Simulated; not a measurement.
**P3C: what a guessed cell relaxes into**

Where does this trial cell of P3C go when cell and atoms are let free?

Method: DFT PBE, scalar-relativistic, plane waves, PAW.

**1. Starting point**

It takes space group Pm-3m (No. 221, cubic). Conventional cell: a = 4.177 Å, b = 4.177 Å, c = 4.177 Å, α = 90.00°, β = 90.00°, γ = 90.00°. P (site symmetry 4/mmm) is surrounded by 8 P at 2.95 Å and 4 C at 2.95 Å. C (site symmetry m-3m) has 12 P at 2.95 Å as nearest neighbours.

As a file:

```
CELL_PARAMETERS angstrom
4.17699 0.00000 0.00000
0.00000 4.17699 0.00000
0.00000 0.00000 4.17699
ATOMIC_POSITIONS crystal
P 0.00000 0.50000 0.50000
P 0.50000 0.00000 0.50000
P 0.50000 0.50000 0.00000
C 0.00000 0.00000 0.00000
```

Recipe of the guess: species swapped into a database cell of CaPb3 (Pm-3m, No. 221), with C on the Ca sites and P on the Pb sites. Its size is a rough estimate.

**2. Probe: one point on a coarse mesh**

Input file input.yaml:

```yaml
crystal:
  lattice:
    - [4.17699174, 0.0, 0.0]
    - [0.0, 4.17699174, 0.0]
    - [0.0, 0.0, 4.17699174]
  atoms:
    - { symbol: P, position: [0.0, 0.5, 0.5] }
    - { symbol: P, position: [0.5, 0.0, 0.5] }
    - { symbol: P, position: [0.5, 0.5, 0.0] }
    - { symbol: C, position: [0.0, 0.0, 0.0] }
basis:
  ecutwfc: 420
kpoints:
  mp_grid: { grid: [4, 4, 4] }
hamiltonian:
  xc: pbe
scf:
  occupations: { method: gaussian, width: 0.1 }
  lower_state_search: "off"
output:
  forces: true
  stress: true
  eigenvalues: true
```

Started as:

```bash
dft run input.yaml --threads 1 --pin off --max-ram 2560MiB --backend cpu --events-out ev --progress --plain --runs-dir out
```

Log, shortened:

```text
Warning: RAYON_NUM_THREADS=1 ignored (pool sized by the plan → 1); use --threads N
[...]
Pseudopotentials: kind: paw
Pseudopotential: P, paw, valence charge 5, recommended cutoff 420 eV (normal), P.paw
Pseudopotential: C, paw, valence charge 4, recommended cutoff 420 eV (normal), C.paw
Functional definition: PBE
[...]
Crystal: 4 atoms, lattice volume = 72.877 Å³
Basis set: ecut = 420 eV, 1365 PW (Γ), exchange–correlation on 60×60×60 points (8 copies of the dense FFT grid, shifted against one another)
Bands: 14, of which v1, the nominal top of the filled ones, is band 10 counted from 1 (9 counted from 0)
Symmetry: 48 space group operations
Space group: Pm-3m (ITA 221), of the structure as read, at distance tolerance 4.2e-5 Å
[...]
Free energy (F): -2508.950427 eV
[...]
E sigma→0 (E₀):  -2508.939517 eV
Entropy (-TS):   -0.021820 eV (-5.455 meV/atom)
Fermi energy:    5.955388 eV
[...]
--- Forces (eV/Å), atoms counted from 1 ---
  atom   1  P      0.00000000     0.00000000    -0.00000000
  atom   2  P     -0.00000000    -0.00000000     0.00000000
  atom   3  P      0.00000000    -0.00000000    -0.00000000
  atom   4  C      0.00000000     0.00000000    -0.00000000
[...]
--- Stress (GPa, compression-positive) ---
      -17.652173      -0.000000       0.000000
       -0.000000     -17.652173       0.000000
       -0.000000       0.000000     -17.652173
  P = ⅓ Tr σ = -17.6522 GPa (-176.522 kbar)
--- Band table (eV; the first three rows and the last of 10) ---
  k-point 0: bands = ["-7.2990", "-1.6268", "-1.5641", "-1.5641", "1.6407", "1.6407", "1.6407", "6.6998", "6.6998", "6.6998", "7.0306", "7.0306", "7.0306", "10.5146"]
[...]
```

Run time: 1.3 s. Hardware: 1 thread of Intel Xeon at 2.70GHz, shared host; peak memory 0.31 GiB.

From the probe: pressure -17.7 GPa, largest force 0.00 eV/Å, gap on this mesh none (metal). A cheap, loose relaxation comes first.

**3. Spin check on a coarse mesh**

Changes to input.yaml since step 2:

```diff
@@ -9,3 +9,3 @@
     - { symbol: P, position: [0.5, 0.5, 0.0] }
-    - { symbol: C, position: [0.0, 0.0, 0.0] }
+    - { symbol: C, position: [0.0, 0.0, 0.0], spin: 1.0 }
 basis:
@@ -23 +23,4 @@
   eigenvalues: true
+  populations: true
+magnetization:
+  spin_polarized: true
```

Started as:

```bash
dft run input.yaml --threads 1 --pin off --max-ram 2560MiB --backend cpu --events-out ev --progress --plain --runs-dir out
```

Log, shortened:

```text
[...]
SCF converged after 15 iterations
Magnetization: 0.3022 μB (9.6511 up, 9.3489 down)
Absolute magnetization: 0.7364 μB (∫|ρ↑−ρ↓|, with the PAW one-centre terms)
Spin contamination: 0.1551 ħ² per cell (⟨S²⟩ above its minimum at these occupations)
[...]
--- Band table (eV; the first three rows and the last of 20) ---
  k-point 0 ↑: bands = ["-7.3113", "-1.9305", "-1.5084", "-1.5084", "1.6217", "1.6217", "1.6217", "6.4689", "6.4689", "6.4689", "7.1048", "7.1048", "7.1048", "10.4787"]
[...]
--- Löwdin populations: 4 sites ---
  site symbol       q [e]    m [muB]
     0      P      4.8226    -0.0817
     1      P      4.8226    -0.0817
     2      P      4.8226    -0.0817
     3      C      4.3481     0.5431
  spilling = 0.009689 (of n_electrons = 19.000000)
```

It took 4.6 s on 1 thread of Intel Xeon at 2.70GHz, shared host; peak memory 0.32 GiB.

By site:

```csv
atom,moment in the atom's sphere (μB),Löwdin electrons
P1,-0.06,4.82
P2,-0.06,4.82
P3,-0.06,4.82
C4,0.46,4.35
```

The Löwdin counts miss 0.18 of the 19 electrons, which the atomic orbitals do not span, so they are no charges.

The same cell is solved with trial moments on C. The largest site moment that stays is 0.46 μB and the cell's total 0.30 μB. 

(Continued in part 2 of 3.)
